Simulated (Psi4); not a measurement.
# BiH2Cl (SMILES [H][Bi]([H])[Cl]): revPBE/LANL2DZ (density fitting, core potential, Cartesian functions)

Aim: the electrostatic solvation energy at fixed shape (ddCOSMO, tetrahydrofuran) of BiH2Cl at revPBE/LANL2DZ (density fitting, core potential, Cartesian functions), from 2 runs. 

The calculation is run with Psi4 1.11.

2 further runs of the same task are left out: 2 set aside as unsound or not needed.

### Step 1. The molecule

BiH2Cl has 4 atoms, charge 0, and is taken as a singlet. As SMILES, `[H][Bi]([H])[Cl]`. Geometry: a GFN2-xTB relaxation, a rough one for these elements and not checked as a minimum.

Bond lengths: Bi1–Cl4 2.502 Å, Bi1–H2 1.771 Å, Bi1–H3 1.770 Å. Angles: H2–Bi1–Cl4 91.9°, H3–Bi1–Cl4 92.0°, H2–Bi1–H3 87.7°.

### Step 2. A single-point energy at revPBE/LANL2DZ (density fitting, core potential, Cartesian functions)

job.py reads:

```python
import psi4

psi4.set_memory('1600 MB')
psi4.set_num_threads(1)
psi4.core.set_output_file('psi4.out', False)

molecule = psi4.geometry("""
0 1
Bi     0.073780     0.140840     0.857770
H      1.514100     0.135430    -0.172530
H     -0.588940     1.398780    -0.196480
Cl    -0.998940    -1.675050    -0.488760
symmetry c1
""")

psi4.set_options({
    'reference': 'rks',
    'scf_type': 'mem_df',
})

energy_value, wavefunction = psi4.energy('revpbe/LANL2DZ', return_wfn=True)
print('E =', round(energy_value, 9))
```

The run is started by

```sh
$ python job.py
```

psi4.out:

```text
[...]
    !!!  WARNING: ECP capability is in beta. Please check occupations closely.  !!!
[...]
  Running in c1 symmetry.
[...]
  Nuclear repulsion =   12.985389488543222
[...]
  Multiplicity = 1
[...]
  Nalpha       = 7
  Nbeta        = 7
[...]
    Number of basis functions: 20
[...]
   @DF-RKS iter   1:   -21.55738247351963   -1.60308e+00   1.48951e-02 DIIS/ADIIS
[...]
   @DF-RKS iter   8:   -21.63207755672530   -6.04779e-09   6.34579e-07 DIIS
[...]
    Orbital Energies [Eh]
    ---------------------
    Doubly Occupied:
       1A     -0.709365     2A     -0.582588     3A     -0.325230
       4A     -0.321963     5A     -0.288063     6A     -0.247801
       7A     -0.239357
[...]
  @DF-RKS Final Energy:   -21.63207755672530
   => Energetics <=
    Nuclear Repulsion Energy =             12.9853894885432215
    One-Electron Energy =                 -60.2766511817063488
    Two-Electron Energy =                  30.6191696192933875
    DFT Exchange-Correlation Energy =      -4.9599854828555596
    Empirical Dispersion Energy =           0.0000000000000000
    VV10 Nonlocal Energy =                  0.0000000000000000
    Total Energy =                        -21.6320775567252994
[...]
 Multipole Moments:
 ------------------------------------------------------------------------------------
     Multipole            Electronic (a.u.)      Nuclear  (a.u.)        Total (a.u.)
 ------------------------------------------------------------------------------------
 L = 1.  Multiply by 2.5417464519 to convert [e a0] to [Debye]
 Dipole X            :          9.3994258           -8.7700763            0.6293495
 Dipole Y            :         16.0306290          -14.9595194            1.0711096
 Dipole Z            :         17.4783180          -16.4605985            1.0177195
 Magnitude           :                                                    1.6059606
[...]
```

Standard output:

```text
E = -21.632077557
```

Run time: 5.7 s. Hardware: 1 thread of AMD EPYC 7R43 (Zen 3), shared host; peak memory 0.24 GiB.

### Step 3. A single-point energy at revPBE/LANL2DZ (density fitting, core potential, Cartesian functions, ddCOSMO tetrahydrofuran)

calc.inp reads:

```
memory 1600 mb

molecule geom {
  Bi     0.073780     0.140840     0.857770
  H      1.514100     0.135430    -0.172530
  H     -0.588940     1.398780    -0.196480
  Cl    -0.998940    -1.675050    -0.488760
  symmetry c1
}

set reference rks
set scf_type mem_df
set ddx true
set ddx_model cosmo
set ddx_solvent tetrahydrofuran
set ddx_radii_set uff

e_tot, wfn = energy('revpbe/LANL2DZ', return_wfn=True)
```

The run is started by

```sh
$ psi4 -n 1 calc.inp calc.out
```

calc.out:

```text
[...]
    !!!  WARNING: ECP capability is in beta. Please check occupations closely.  !!!
[...]
  Running in c1 symmetry.
[...]
  Nuclear repulsion =   12.985389488543222
[...]
  Multiplicity = 1
[...]
  Nalpha       = 7
  Nbeta        = 7
[...]
    Number of basis functions: 20
[...]
   @DF-RKS iter   1:   -21.58044579180654   -1.61844e+00   1.41886e-02 ADIIS/DIIS
[...]
   @DF-RKS iter   7:   -21.64053702327345   -3.76195e-09   6.03216e-07 DIIS
[...]
    Orbital Energies [Eh]
    ---------------------
    Doubly Occupied:
       1A     -0.711051     2A     -0.573735     3A     -0.320498
       4A     -0.315217     5A     -0.283970     6A     -0.252834
       7A     -0.240484
[...]
  @DF-RKS Final Energy:   -21.64053702327345
   => Energetics <=
    Nuclear Repulsion Energy =             12.9853894885432215
    One-Electron Energy =                 -60.3396070123165487
    Two-Electron Energy =                  30.6931503811511703
    DFT Exchange-Correlation Energy =      -4.9690975270515425
    Empirical Dispersion Energy =           0.0000000000000000
    VV10 Nonlocal Energy =                  0.0000000000000000
    DD Solvation Energy =                 -0.0103723535997500
    Total Energy =                        -21.6405370232734491
[...]
 Multipole Moments:
 ------------------------------------------------------------------------------------
     Multipole            Electronic (a.u.)      Nuclear  (a.u.)        Total (a.u.)
 ------------------------------------------------------------------------------------
 L = 1.  Multiply by 2.5417464519 to convert [e a0] to [Debye]
 Dipole X            :          9.5694157           -8.7700763            0.7993395
 Dipole Y            :         16.3207270          -14.9595194            1.3612076
 Dipole Z            :         17.7678121          -16.4605985            1.3072136
 Magnitude           :                                                    2.0495456
[...]
```

Run time: 6.3 s. Hardware: 1 thread of AMD EPYC 7R43 (Zen 3), shared host; peak memory 0.26 GiB.

### Step 4. What came out

Level: revPBE/LANL2DZ (density fitting, core potential, Cartesian functions).

```
                                            quantity         value
                             gas phase: total energy  -21.63208 Eh
                            gas phase: dipole moment        4.08 D
                              gas phase: HOMO energy      -6.51 eV
                              gas phase: LUMO energy      -2.86 eV
                            gas phase: HOMO–LUMO gap       3.66 eV
              ddCOSMO, tetrahydrofuran: total energy  -21.64054 Eh
             ddCOSMO, tetrahydrofuran: dipole moment        5.21 D
               ddCOSMO, tetrahydrofuran: HOMO energy      -6.54 eV
               ddCOSMO, tetrahydrofuran: LUMO energy      -2.51 eV
             ddCOSMO, tetrahydrofuran: HOMO–LUMO gap       4.03 eV
ddCOSMO, tetrahydrofuran: solvent term in the energy  -27.2 kJ/mol
    energy change from gas to solvent at fixed shape     -0.230 eV
```

What this shows: The solvent model (ddCOSMO, tetrahydrofuran) lowers the energy by 0.23 eV (−5.3 kcal/mol) at the same shape. It holds the electrostatic part alone, without cavity or dispersion terms.
